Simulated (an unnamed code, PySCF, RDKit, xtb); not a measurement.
# Solving CH3BFI, step by step, part 2 of 2

Only the formula CH3BFI is given. Aim: find the structure of lowest free energy at 298.15 K, then its properties.

xtb, the unnamed code and PySCF; isolated molecules. The steps go on from the part before.

**11. c694a at CCSD(T)/def2-TZVP**

Input file input.yaml:

```yaml
crystal:
  periodic: [false, false, false]
  atoms:
    - {symbol: C, position_ang: [-1.573040, 1.087062, -0.047653]}
    - {symbol: B, position_ang: [-2.988279, 1.258753, 0.609252]}
    - {symbol: F, position_ang: [-3.220360, 0.733806, 1.817992]}
    - {symbol: I, position_ang: [-2.084103, -0.659448, -1.352062]}
    - {symbol: H, position_ang: [-3.896476, 1.852701, 0.066209]}
    - {symbol: H, position_ang: [-0.747804, 0.742194, 0.598856]}
    - {symbol: H, position_ang: [-1.247760, 1.869056, -0.753624]}
basis:
  gaussian: {orbitals: def2-TZVP}
correlation: {method: ccsd_t, frozen_orbitals: {H: 0, B: 1, C: 1, I: 4, F: 1}}
```

Command:

```bash
$ dft run input.yaml --threads 2 --pin off --max-ram 4350MiB --events-out events.jsonl --progress --plain --runs-dir runs
```

The program printed, shortened:

```text
Warning: RAYON_NUM_THREADS=2 ignored (pool sized by the plan → 2); use --threads N
Functional definition: HF
  name "HF"
[...]
1230 factors; integrals over basis functions are off by at most 1.1e-3 eV
[...]
mean field -12531.46404077 eV, -460.5228093669 hartree, gradient 2.4e-6 eV, S^2 0.000000; 0 other end points of the search recorded, 0 dependent functions left out
7 core orbitals not correlated: weight in the atoms' cores, before any rotation towards them, 1.000 or more for the frozen orbitals, at most 0.000 for the correlated occupied ones
reference -12531.46404077 eV, -460.5228093669 hartree; 17, 17 occupied and 137, 137 virtual orbitals, 1230 factors
second order -27.44935561 eV of doubles, -0.00000000 eV of singles
cycle   1  -26.49525050 eV  change    9.5e-1 eV  update   1.1e-1
[...]
cycle  10  -27.21863788 eV  change   -1.9e-5 eV  update   1.2e-5
perturbative correction -0.80444854 eV, -0.0295629386 hartree
Total energy: -12559.48712719 eV, -461.5526387979 hartree
```

Run time: 72 s. Hardware: 2 threads of Arm Neoverse V1, shared host; peak memory 1.5 GiB.

**12. Free energies and the winner**

Energies in kcal/mol from c568a; G adds the thermal terms to the CCSD(T)/def2-TZVP energy. The columns left of the relaxed level are at the tight-binding geometries.

```csv
label,SMILES,spin,GFN2-xTB,HF/STO-3G,r2SCAN-D4/def2-SVP,BLYP-D3(BJ)/def2-SVP,HF/def2-TZVP,MP2/def2-TZVP,CCSD(T)/def2-TZVP,G,share at equilibrium,T1
c568a,CB(F)I,singlet,0.0,0.0,0.0,0.0,0.0,0.0,0.0,0.0,100.0 %,0.011
c694a,FBCI,singlet,24.5,28.5,29.8,26.1,26.6,27.6,26.2,26.5,< 0.1 %,0.011
```

Lowest found: c568a, `CB(F)I`, a singlet of point group C1. Bond lengths: C1–B2 1.566 Å, B2–F3 1.330 Å, B2–I4 2.184 Å, C1–H5 1.114 Å, C1–H6 1.109 Å, C1–H7 1.107 Å. Angles: C1–B2–F3 122.1°, C1–B2–I4 121.6°, F3–B2–I4 116.2°, B2–C1–H5 108.1°, B2–C1–H6 111.9°, B2–C1–H7 112.8°, H5–C1–H6 107.5°, H5–C1–H7 106.3°, H6–C1–H7 110.0°.

```xyz
7

C    -2.2816    1.4491    0.7516
B    -2.0585    0.5576   -0.5158
F    -0.9638    0.6534   -1.2644
I    -3.5649   -0.8741   -1.1880
H    -2.9210    2.3124    0.4581
H    -1.3284    1.8582    1.1431
H    -2.8248    0.9196    1.5573
```

**13. Density, orbitals and dipole (PBE0/def2-TZVPD)**

Input file input.yaml:

```yaml
crystal:
  periodic: [false, false, false]
  atoms:
    - {symbol: C, position_ang: [-2.281645, 1.449078, 0.751594]}
    - {symbol: B, position_ang: [-2.058497, 0.557574, -0.515825]}
    - {symbol: F, position_ang: [-0.963762, 0.653387, -1.264408]}
    - {symbol: I, position_ang: [-3.564866, -0.874126, -1.188038]}
    - {symbol: H, position_ang: [-2.921026, 2.312360, 0.458130]}
    - {symbol: H, position_ang: [-1.328387, 1.858250, 1.143126]}
    - {symbol: H, position_ang: [-2.824818, 0.919607, 1.557308]}
basis:
  gaussian: {orbitals: def2-TZVPD}
hamiltonian: {xc: pbe0}
output: {forces: true, orbitals: {seedname: orbitals}}
```

Command:

```bash
$ dft run input.yaml --threads 2 --pin off --max-ram 4350MiB --events-out events.jsonl --progress --plain --runs-dir runs
```

The program printed, shortened:

```text
Warning: RAYON_NUM_THREADS=2 ignored (pool sized by the plan → 2); use --threads N
Functional definition: PBE0
  name "PBE0"
[...]
1148 factors; their error is unknown
[...]
mean field -12580.08617165 eV, -462.3096397195 hartree, gradient 2.7e-5 eV, S^2 0.000000; 0 other end points of the search recorded, 0 dependent functions left out
[...]
reference -12580.08621020 eV, -462.3096411361 hartree; 24, 24 occupied and 176, 176 virtual orbitals, 1148 factors
Total energy: -12580.08621020 eV, -462.3096411361 hartree
Atom 0 at    -2.281645     1.449078     0.751594 Å, force    -0.032618     0.140126     0.111937 eV/Å
Atom 1 at    -2.058497     0.557574    -0.515825 Å, force     0.148895    -0.016902    -0.167844 eV/Å
Atom 2 at    -0.963762     0.653387    -1.264408 Å, force    -0.594292    -0.073459     0.389172 eV/Å
Atom 3 at    -3.564866    -0.874126    -1.188038 Å, force     0.366368     0.323011     0.134486 eV/Å
Atom 4 at    -2.921026     2.312360     0.458130 Å, force     0.295682    -0.402315     0.128722 eV/Å
Atom 5 at    -1.328387     1.858250     1.143126 Å, force    -0.448878    -0.204330    -0.197076 eV/Å
Atom 6 at    -2.824818     0.919607     1.557308 Å, force     0.264843     0.233870    -0.399397 eV/Å
Dipole moment:    -0.009086     0.231899     0.282030 e Å
```

Wall time 6 s (2 threads of Arm Neoverse V1, shared host).

**14. Frequencies after a tight-binding relaxation (GFN2-xTB)**

Input file start.xyz:

```xyz
7
c568a
C     -2.281645     1.449078     0.751594
B     -2.058497     0.557574    -0.515825
F     -0.963762     0.653387    -1.264408
I     -3.564866    -0.874126    -1.188038
H     -2.921026     2.312360     0.458130
H     -1.328387     1.858250     1.143126
H     -2.824818     0.919607     1.557308
```

Command:

```bash
$ xtb start.xyz --gfn 2 --ohess tight
```

The program printed, shortened:

```text
* xtb version 6.7.1
[...]
          :  # basis functions                  25          :
[...]
          :  # electrons                        24          :
[...]
          :  Hamiltonian                  GFN2-xTB          :
[...]
          :  net charge                          0          :
          :  unpaired electrons                  0          :
[...]
   *** convergence criteria satisfied after 13 iterations ***
[...]
   *** GEOMETRY OPTIMIZATION CONVERGED AFTER 7 ITERATIONS ***
[...]
   *** convergence criteria satisfied after 3 iterations ***
[...]
         ::                     SUMMARY                     ::
         :::::::::::::::::::::::::::::::::::::::::::::::::::::
         :: total energy             -13.526927250580 Eh    ::
         :: gradient norm              0.000559599284 Eh/a0 ::
         :: HOMO-LUMO gap              4.367539129715 eV    ::
         ::.................................................::
         :: SCC energy               -13.615990254844 Eh    ::
         :: -> isotropic ES            0.040947980216 Eh    ::
         :: -> anisotropic ES          0.000268688774 Eh    ::
         :: -> anisotropic XC         -0.006271462790 Eh    ::
         :: -> dispersion             -0.003358023726 Eh    ::
         :: repulsion energy           0.089063004264 Eh    ::
         :: add. restraining           0.000000000000 Eh    ::
         :: total charge              -0.000000000000 e     ::
         :::::::::::::::::::::::::::::::::::::::::::::::::::::
[...]
        12        2.0000           -0.4235946             -11.5266 (HOMO)
        13                         -0.2630897              -7.1590 (LUMO)
[...]
     #   Z          covCN         q      C6AA      α(0)
     1   6          3.703    -0.203    24.674     7.102
     2   5          2.510     0.431    16.814     7.137
     3   9          0.793    -0.249    11.750     4.049
     4  53          0.987    -0.165   384.217    33.837
     5   1          0.924     0.070     2.090     2.261
     6   1          0.925     0.056     2.250     2.346
     7   1          0.925     0.060     2.195     2.317
[...]
          | TOTAL ENERGY              -13.526927250587 Eh   |
          | TOTAL ENTHALPY            -13.477735431325 Eh   |
          | TOTAL FREE ENERGY         -13.514804741028 Eh   |
          | GRADIENT NORM               0.000559229540 Eh/α |
[...]
```

**15. Electronic excitations (TD-B3LYP/def2-SVPD)**

An in-house driver calls PySCF's response routines at TD-B3LYP/def2-SVPD; it has no typed input.

The program printed:

```text
coarse grid: 31104 points
cycle   1  E = -460.4972431828  dE = -2.955e+01  |g| = 3.125e+00  |ddm| = 1.206e+01
cycle   2  E = -456.7090394662  dE =  3.788e+00  |g| = 3.609e+00  |ddm| = 2.035e+01
cycle   3  E = -461.5877601369  dE = -4.879e+00  |g| = 1.400e+00  |ddm| = 1.749e+01
cycle   4  E = -462.2941824777  dE = -7.064e-01  |g| = 5.955e-01  |ddm| = 2.637e+00
cycle   5  E = -462.3744702408  dE = -8.029e-02  |g| = 1.923e-01  |ddm| = 8.592e-01
cycle   6  E = -462.3834616253  dE = -8.991e-03  |g| = 7.173e-02  |ddm| = 3.145e-01
cycle   7  E = -462.3845001391  dE = -1.039e-03  |g| = 2.575e-02  |ddm| = 1.012e-01
cycle   8  E = -462.3846399373  dE = -1.398e-04  |g| = 7.215e-03  |ddm| = 2.969e-02
cycle   9  E = -462.3846510475  dE = -1.111e-05  |g| = 2.003e-03  |ddm| = 9.957e-03
cycle  10  E = -462.3846522652  dE = -1.218e-06  |g| = 2.927e-04  |ddm| = 2.906e-03
final grid: 64184 points
cycle  11  E = -462.3846925915  dE = -3.255e-08  |g| = 2.672e-04  |ddm| = 2.975e-03
cycle  12  E = -462.3846925838  dE =  7.732e-09  |g| = 3.447e-04  |ddm| = 6.283e-04
cycle  13  E = -462.3846926061  dE = -2.237e-08  |g| = 5.897e-05  |ddm| = 3.018e-04
cycle  14  E = -462.3846926068  dE = -6.166e-10  |g| = 9.023e-06  |ddm| = 6.470e-05
converged SCF energy = -462.3846926068

Static polarisability (au): isotropic 63.742, principal 52.481 58.211 80.534

Singlet excitations
state   eV       nm        f      main configurations
  1   4.9277    251.6   0.00007   H->L 1.00
  2   5.6141    220.8   0.07771   H-1->L 0.94
  3   6.1355    202.1   0.02369   H->L+1 0.94
  4   6.2906    197.1   0.00154   H-2->L 0.95
  5   6.4041    193.6   0.02078   H-1->L+1 0.89
  6   6.6641    186.0   0.04782   H->L+2 0.92
  7   6.9791    177.7   0.05613   H-1->L+2 0.91
  8   7.5248    164.8   0.04874   H->L+3 0.88

Triplet excitations (Tamm-Dancoff, eV): 4.8083 4.8903 5.6897
```

The roots found:

```csv
excited state,energy (eV),strength
1,4.928,0.0001
2,5.614,0.0777
3,6.136,0.0237
4,6.291,0.0015
5,6.404,0.0208
6,6.664,0.0478
7,6.979,0.0561
8,7.525,0.0487
```

**16. The cation at the same geometry (PBE0/def2-TZVPD)**

Changes to input.yaml since step 13:

```diff
@@ -12,3 +12,4 @@
   gaussian: {orbitals: def2-TZVPD}
-hamiltonian: {xc: pbe0}
-output: {forces: true, orbitals: {seedname: orbitals}}
+total_charge: 1
+magnetization: {spin_polarized: true, initial_magnetization: 1}
+hamiltonian: {xc: {name: PBE0}}
```

Command:

```bash
$ dft run input.yaml --threads 2 --pin off --max-ram 4350MiB --events-out events.jsonl --progress --plain --runs-dir runs
```

The program printed:

```text
Warning: RAYON_NUM_THREADS=2 ignored (pool sized by the plan → 2); use --threads N
[... 2 set-up lines as earlier in the session ...]
  parameter a = 0.25
  parameter kappa = 0.804
  parameter beta = 0.06672455060314922
  exchange = (1 - a)*pbe_x(kappa = kappa, mu = beta*pi^2/3) + a*exact_x
  correlation = pbe_c(beta = beta)
1148 factors; their error is unknown
mean field evaluation 1: about -12552.8393 eV, gradient 6.3e1 eV
mean field evaluation 2: about -12498.0094 eV, gradient 1.3e2 eV
mean field evaluation 4: about -12569.2857 eV, gradient 1.3e1 eV
mean field evaluation 8: about -12569.9164 eV, gradient 2.4e-1 eV
mean field evaluation 16: about -12570.1528 eV, gradient 3.5e-3 eV
mean field evaluation 32: about -12570.1528 eV, gradient 4.4e-5 eV
mean field -12570.15281990 eV, -461.9445957758 hartree, gradient 1.7e-5 eV, S^2 0.753950; 4 other end points of the search recorded, 0 dependent functions left out
reference -12570.15285157 eV, -461.9445969395 hartree; 24, 23 occupied and 176, 177 virtual orbitals, 1148 factors
Total energy: -12570.15285157 eV, -461.9445969395 hartree
```

Run time: 23 s. Hardware: 2 threads of Arm Neoverse V1, shared host; peak memory 0.79 GiB.

Difference from the parent: 9.93 eV.

**17. The anion at the same geometry (PBE0/def2-TZVPD)**

Changes to input.yaml since step 16:

```diff
@@ -11,5 +11,11 @@
 basis:
-  gaussian: {orbitals: def2-TZVPD}
-total_charge: 1
-magnetization: {spin_polarized: true, initial_magnetization: 1}
-hamiltonian: {xc: {name: PBE0}}
+  gaussian:
+    orbitals: def2-TZVPD
+magnetization:
+  spin_polarized: true
+  initial_magnetization: 1
+hamiltonian:
+  xc: {name: PBE0}
+scf:
+  lower_state_search: "off"
+total_charge: -1
```

Command:

```bash
$ dft run input.yaml --threads 2 --pin off --max-ram 4350MiB --events-out events.jsonl --progress --plain --runs-dir runs
```

The program printed, shortened:

```text
Warning: RAYON_NUM_THREADS=2 ignored (pool sized by the plan → 2); use --threads N
[... 2 set-up lines as earlier in the session ...]
[...]
1148 factors; their error is unknown
[...]
mean field -12579.57644480 eV, -462.2909076033 hartree, gradient 9.4e-6 eV, S^2 0.753766; 0 other end points of the search recorded, 0 dependent functions left out
reference -12579.57648470 eV, -462.2909090695 hartree; 25, 24 occupied and 175, 176 virtual orbitals, 1148 factors
Total energy: -12579.57648470 eV, -462.2909090695 hartree
Checks for a lower state left out: stability, starts, cluster_reference, orbital_swaps, neighbouring_geometries, increment
```

Wall time 7.8 s (2 threads of Arm Neoverse V1, shared host); peak memory 0.51 GiB.

Parent less the species with the added electron: -0.51 eV. The extra electron isn't bound at this geometry, so the number measures the basis, not the molecule.

**18. The triplet at the same geometry (PBE0/def2-TZVPD)**

Changes to input.yaml since step 17:

```diff
@@ -15,7 +15,4 @@
   spin_polarized: true
-  initial_magnetization: 1
+  initial_magnetization: 2
 hamiltonian:
-  xc: {name: PBE0}
-scf:
-  lower_state_search: "off"
-total_charge: -1
+  xc: pbe0
```

Command:

```bash
$ dft run input.yaml --threads 2 --pin off --max-ram 4350MiB --events-out events.jsonl --progress --plain --runs-dir runs
```

The program printed, shortened:

```text
Warning: RAYON_NUM_THREADS=2 ignored (pool sized by the plan → 2); use --threads N
[... 7 set-up lines as earlier in the session ...]
1148 factors; their error is unknown
mean field evaluation 1: about -12564.8408 eV, gradient 4.5e1 eV
mean field evaluation 2: about -12529.0702 eV, gradient 8.4e1 eV
mean field evaluation 4: about -12574.4484 eV, gradient 6.7e0 eV
mean field evaluation 8: about -12574.6508 eV, gradient 2.3e-1 eV
mean field evaluation 16: about -12574.8921 eV, gradient 2.0e-2 eV
mean field evaluation 32: about -12574.8927 eV, gradient 9.5e-6 eV
mean field -12574.89273842 eV, -462.1187845686 hartree, gradient 2.8e-6 eV, S^2 2.007049; 6 other end points of the search recorded, 0 dependent functions left out
reference -12574.89278602 eV, -462.1187863177 hartree; 25, 23 occupied and 175, 177 virtual orbitals, 1148 factors
Total energy: -12574.89278602 eV, -462.1187863177 hartree
```

Run time: 32 s. Hardware: 2 threads of Arm Neoverse V1, shared host; peak memory 0.8 GiB.

It lies 5.19 eV above the singlet.

**19. Stability of the closed-shell solution (PBE0/def2-SVP)**

Input file input.xyz:

```xyz
7

C     -2.281645     1.449078     0.751594
B     -2.058497     0.557574    -0.515825
F     -0.963762     0.653387    -1.264408
I     -3.564866    -0.874126    -1.188038
H     -2.921026     2.312360     0.458130
H     -1.328387     1.858250     1.143126
H     -2.824818     0.919607     1.557308
```

Input file calc.py:

```python
# CB(F)I
from pyscf import gto, dft

mol = gto.M(
    atom='input.xyz',
    spin=0,
    ecp={'I': 'def2-svp'},
    verbose=3,
    basis='def2-svp',
    max_memory=3100,
)

mf = dft.RKS(mol, xc='pbe0')
mf = mf.density_fit(auxbasis='def2-universal-jkfit')
mf.max_cycle = 100
mf.grids.level = 3
mf.kernel()
if not mf.converged:
    mf = mf.newton().run(mf.mo_coeff, mf.mo_occ)

e_final = mf.e_tot
print('E(%s) = %.9f' % ('PBE0', e_final))
mo_i, mo_e, stable_i, stable_e = mf.stability(internal=True, external=True, return_status=True)
print('stable: internal', stable_i, 'external', stable_e)
```

Command:

```bash
$ OMP_NUM_THREADS=2 python calc.py
```

The program printed:

```text
converged SCF energy = -462.109699943669
E(PBE0) = -462.109699944
<class 'pyscf.df.df_jk.DFRKS'> wavefunction is stable in the internal stability analysis
<class 'pyscf.df.df_jk.DFRKS'> wavefunction is stable in the real -> complex stability analysis
<class 'pyscf.df.df_jk.DFRKS'> wavefunction is stable in the RHF/RKS -> UHF/UKS stability analysis
stable: internal True external True
```

**20. Results**

What follows sums up all 2 parts.

```
                                                       quantity                                                                    value
                                         lowest structure found                                                      CB(F)I, singlet, C1
                                                  next finalist                                 FBCI, singlet, 26.5 kcal/mol higher in G
                      share at equilibrium, among the finalists                                                                  100.0 %
                                                         funnel  16 starts, 11 minima at GFN2-xTB, 7 screening runs, 3 relaxed, 2 ranked
harmonic wavenumbers, lowest and highest (BLYP-D3(BJ)/def2-SVP)                                                         32 and 3063 cm⁻¹
                            rotational constants, same geometry                                            0.2865, 0.06659, 0.05459 cm⁻¹
                                dipole moment (PBE0/def2-TZVPD)                                                                   1.75 D
                                  HOMO energy (PBE0/def2-TZVPD)                                                                 -7.65 eV
                                  LUMO energy (PBE0/def2-TZVPD)                                                                 -1.07 eV
                                HOMO–LUMO gap (PBE0/def2-TZVPD)                                                                  6.58 eV
                         lowest excitation (TD-B3LYP/def2-SVPD)                                                      4.93 eV (f = 0.000)
                   strongest of the states computed, same level                                                      5.61 eV (f = 0.078)
            lowest triplet excitation, same level, Tamm-Dancoff                                                                  4.81 eV
                                     vertical ionisation energy                                                                  9.93 eV
                                     vertical electron affinity                       -0.51 eV (unbound: the value depends on the basis)
                                  vertical triplet less singlet                                                                 +5.19 eV
```

What this shows: The search ends on `CB(F)I`. The margin of 26.5 kcal/mol over the next finalist is beyond the usual error of the last level; it says nothing of structures that weren't ranked. GFN2-xTB, HF/STO-3G, r2SCAN-D4/def2-SVP, BLYP-D3(BJ)/def2-SVP, HF/def2-TZVP and MP2/def2-TZVP already put its bonding pattern lowest among the structures in one piece. Spin-orbit coupling, which matters for elements this heavy, is left out. One minimum inside the window was never screened. The search is not exhaustive (a finite list of starts, one conformer a finalist), so a lower isomer can't be ruled out. Patterns outside the rules of the enumeration were met only by chance. The lowest isomer need not be the one that is made and kept in a bottle, which depends on barriers.
